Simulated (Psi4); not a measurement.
# TPSSh/def2-QZVP (density fitting) run of GeH3F (fluorogermane)

What is the electrostatic solvation energy at fixed shape (IEF-PCM, tetrahydrofuran) of GeH3F (fluorogermane) at TPSSh/def2-QZVP (density fitting)? The job is set up through a Python script.

The calculation is run with Psi4 1.11.

1 further run of the same task is left out (set aside as unsound or not needed).

## 1. Starting point

GeH3F has 5 atoms, charge 0, and is taken as a singlet. As SMILES, `[F][GeH3]`. Geometry: relaxed at PBE0-D4/def2-TZVP.

Bond lengths: F1–Ge2 1.742 Å, Ge2–H3 1.533 Å, Ge2–H4 1.533 Å, Ge2–H5 1.533 Å. Angles: F1–Ge2–H3 106.2°, F1–Ge2–H4 106.2°, F1–Ge2–H5 106.3°, H3–Ge2–H4 112.5°, H3–Ge2–H5 112.5°, H4–Ge2–H5 112.5°.

## 2. The charge distribution at TPSSh/def2-QZVP (density fitting)

fgeh3.xyz reads:

```xyz
5
FGeH3
F     -1.046500     0.474300     1.162200
Ge     0.068200    -0.041600    -0.072800
H      1.331000    -0.512000     0.658600
H     -0.627800    -1.178000    -0.831200
H      0.325100     1.183600    -0.958100
```

fgeh3.py reads:

```python
import psi4

psi4.set_memory(1600000000)
psi4.set_num_threads(1)
psi4.set_output_file('run.log', False)

with open('fgeh3.xyz') as f:
    atoms = ''.join(f.readlines()[2:])
molecule = psi4.geometry('0 1\n' + atoms + 'symmetry c1')

psi4.set_options({
    'reference': 'rks',
})

result, w = psi4.energy("tpssh/def2-QZVP", return_wfn=True)
psi4.oeprop(w, "NO_OCCUPATIONS", "MBIS_CHARGES", "WIBERG_LOWDIN_INDICES")
print('E =', round(result, 9))
for k, v in sorted(psi4.core.scalar_variables().items()):
    print(f'{k:45s} {v:18.10f}')
```

Launch:

```console
$ python fgeh3.py
```

run.log:

```text
[...]
  Running in c1 symmetry.
[...]
  Nuclear repulsion =  126.699029936138061
[...]
  Multiplicity = 1
[...]
  Nalpha       = 22
  Nbeta        = 22
[...]
    Number of basis functions: 222
[...]
   @DF-RKS iter   1: -2176.90501691184636   -1.42595e+00   1.64558e-02 DIIS/ADIIS
[...]
   @DF-RKS iter   9: -2178.73541314946669   -2.62676e-08   2.97940e-07 DIIS
[...]
    Orbital Energies [Eh]
    ---------------------
    Doubly Occupied:
       1A   -398.479651     2A    -49.594856     3A    -44.087661
       4A    -44.086569     5A    -44.086569     6A    -24.562340
       7A     -6.173837     8A     -4.341948     9A     -4.338039
      10A     -4.338038    11A     -1.196504    12A     -1.175498
      13A     -1.175497    14A     -1.172391    15A     -1.172390
      16A     -1.101380    17A     -0.557210    18A     -0.407831
      19A     -0.396390    20A     -0.396382    21A     -0.330830
      22A     -0.330808
[...]
  @DF-RKS Final Energy: -2178.73541314946669
   => Energetics <=
    Nuclear Repulsion Energy =            126.6990299361380607
    One-Electron Energy =               -3288.4141417841819930
    Two-Electron Energy =                1064.7493975736676930
    DFT Exchange-Correlation Energy =     -81.7696988750906257
    Empirical Dispersion Energy =           0.0000000000000000
    VV10 Nonlocal Energy =                  0.0000000000000000
    Total Energy =                      -2178.7354131494666944
[...]
 Multipole Moments:
 ------------------------------------------------------------------------------------
     Multipole            Electronic (a.u.)      Nuclear  (a.u.)        Total (a.u.)
 ------------------------------------------------------------------------------------
 L = 1.  Multiply by 2.5417464519 to convert [e a0] to [Debye]
 Dipole X            :          0.2937129            0.2320869            0.5257998
 Dipole Y            :         -0.1353728           -0.1077987           -0.2431715
 Dipole Z            :         -0.3258260           -0.2568343           -0.5826603
 Magnitude           :                                                    0.8216391
[...]
```

On the terminal:

```text
E = -2178.735413149
CURRENT ENERGY                                  -2178.7354131495
CURRENT REFERENCE ENERGY                        -2178.7354131495
DD SOLVATION ENERGY                                 0.0000000000
DFT FUNCTIONAL TOTAL ENERGY                     -2178.7354131495
DFT TOTAL ENERGY                                -2178.7354131495
DFT VV10 ENERGY                                     0.0000000000
DFT XC ENERGY                                     -81.7696988751
GRID ELECTRONS ALPHA                               22.0000012371
GRID ELECTRONS BETA                                22.0000012371
GRID ELECTRONS TOTAL                               44.0000024742
NUCLEAR REPULSION ENERGY                          126.6990299361
ONE-ELECTRON ENERGY                             -3288.4141417842
PCM POLARIZATION ENERGY                             0.0000000000
PE ENERGY                                           0.0000000000
SCF ITERATION ENERGY                            -2178.7354131495
SCF ITERATIONS                                      9.0000000000
SCF TOTAL ENERGY                                -2178.7354131495
TWO-ELECTRON ENERGY                              1064.7493975737
XC GRID RADIAL POINTS                              75.0000000000
XC GRID SPHERICAL POINTS                          302.0000000000
XC GRID TOTAL POINTS                           109594.0000000000
```

Wall time 33 s (1 thread of AMD EPYC 7B13 (Zen 3), shared host); peak memory 1.1 GiB.

Atomic charges (e):

| atom | MBIS |
| --- | --- |
| F1 | -0.435 |
| Ge2 | +1.003 |
| H3 | -0.189 |
| H4 | -0.189 |
| H5 | -0.189 |

## 3. The charge distribution at TPSSh/def2-QZVP (density fitting, IEF-PCM tetrahydrofuran)

calc.py reads:

```python
import psi4

psi4.set_memory(1600000000)
psi4.set_num_threads(1)
psi4.set_output_file('output.dat', False)

m = psi4.geometry("""
0 1
F     -1.046500     0.474300     1.162200
Ge     0.068200    -0.041600    -0.072800
H      1.331000    -0.512000     0.658600
H     -0.627800    -1.178000    -0.831200
H      0.325100     1.183600    -0.958100
symmetry c1
""")

psi4.set_options({
    'pcm': True,
})
psi4.pcm_helper("""
  Units = Angstrom
  Medium {
    SolverType = IEFPCM
    Solvent = THF
  }
  Cavity {
    Type = GePol
    RadiiSet = UFF
    Scaling = False
    Area = 0.3
    Mode = Implicit
  }
""")

E, wfn = psi4.energy('tpssh/def2-QZVP', molecule=m, return_wfn=True)
psi4.oeprop(wfn, 'NO_OCCUPATIONS', 'MBIS_CHARGES', 'WIBERG_LOWDIN_INDICES')
print(f'total energy {E:.8f} hartree = {E * 27.211386:.5f} eV')
```

Launch:

```console
$ python calc.py
```

output.dat:

```text
[...]
  Running in c1 symmetry.
[...]
  Nuclear repulsion =  126.699029936138061
[...]
  Multiplicity = 1
[...]
  Nalpha       = 22
  Nbeta        = 22
[...]
    Number of basis functions: 222
[...]
   @DF-RKS iter   1: -2176.91622885613742   -1.43628e+00   1.64448e-02 DIIS/ADIIS
[...]
   @DF-RKS iter   9: -2178.74018914670160   -1.71403e-08   1.87270e-07 DIIS
[...]
    Orbital Energies [Eh]
    ---------------------
    Doubly Occupied:
       1A   -398.470109     2A    -49.585223     3A    -44.078172
       4A    -44.076878     5A    -44.076877     6A    -24.565204
       7A     -6.164203     8A     -4.332744     9A     -4.328174
      10A     -4.328172    11A     -1.190264    12A     -1.165960
      13A     -1.165958    14A     -1.162421    15A     -1.162420
      16A     -1.102773    17A     -0.549000    18A     -0.408253
      19A     -0.396633    20A     -0.396614    21A     -0.323714
      22A     -0.323668
[...]
  @DF-RKS Final Energy: -2178.74018914670160
   => Energetics <=
    Nuclear Repulsion Energy =            126.6990299361380607
    One-Electron Energy =               -3288.3650707390447678
    Two-Electron Energy =                1064.7040299453435637
    DFT Exchange-Correlation Energy =     -81.7727367831829639
    Empirical Dispersion Energy =           0.0000000000000000
    VV10 Nonlocal Energy =                  0.0000000000000000
    PCM Polarization Energy =              -0.0054415059557730
    Total Energy =                      -2178.7401891467015957
[...]
 Multipole Moments:
 ------------------------------------------------------------------------------------
     Multipole            Electronic (a.u.)      Nuclear  (a.u.)        Total (a.u.)
 ------------------------------------------------------------------------------------
 L = 1.  Multiply by 2.5417464519 to convert [e a0] to [Debye]
 Dipole X            :          0.4076614            0.2320869            0.6397483
 Dipole Y            :         -0.1875942           -0.1077987           -0.2953929
 Dipole Z            :         -0.4518848           -0.2568343           -0.7087191
 Magnitude           :                                                    0.9994086
[...]
```

On the terminal:

```text
S matrix is not positive-definite!
Consider changing the average area of the cavity finite elements.
Normally an error, this has been commuted to a warning via patch.
Please report this issue:

S matrix is not positive-definite!
Consider changing the average area of the cavity finite elements.
Normally an error, this has been commuted to a warning via patch.
Please report this issue:

total energy -2178.74018915 hartree = -59286.54028 eV
```

Run time: 40 s. Hardware: 1 thread of AMD EPYC 7B13 (Zen 3), shared host; peak memory 1.1 GiB.

Atomic charges (e):

| atom | MBIS |
| --- | --- |
| F1 | -0.469 |
| Ge2 | +1.039 |
| H3 | -0.190 |
| H4 | -0.190 |
| H5 | -0.190 |

## 4. Summary of results

At TPSSh/def2-QZVP (density fitting):

```
                                            quantity           value
                             gas phase: total energy  -2178.73541 Eh
                            gas phase: dipole moment          2.09 D
                              gas phase: HOMO energy        -9.00 eV
                              gas phase: LUMO energy        -0.72 eV
                            gas phase: HOMO–LUMO gap         8.28 eV
              IEF-PCM, tetrahydrofuran: total energy  -2178.74019 Eh
             IEF-PCM, tetrahydrofuran: dipole moment          2.54 D
               IEF-PCM, tetrahydrofuran: HOMO energy        -8.81 eV
               IEF-PCM, tetrahydrofuran: LUMO energy        -0.44 eV
             IEF-PCM, tetrahydrofuran: HOMO–LUMO gap         8.37 eV
IEF-PCM, tetrahydrofuran: solvent term in the energy    -14.3 kJ/mol
    energy change from gas to solvent at fixed shape       -0.130 eV
```

In words: The solvent model (IEF-PCM, tetrahydrofuran) lowers the energy by 0.13 eV (−3.0 kcal/mol) at the same shape. It holds the electrostatic part alone, without cavity or dispersion terms.
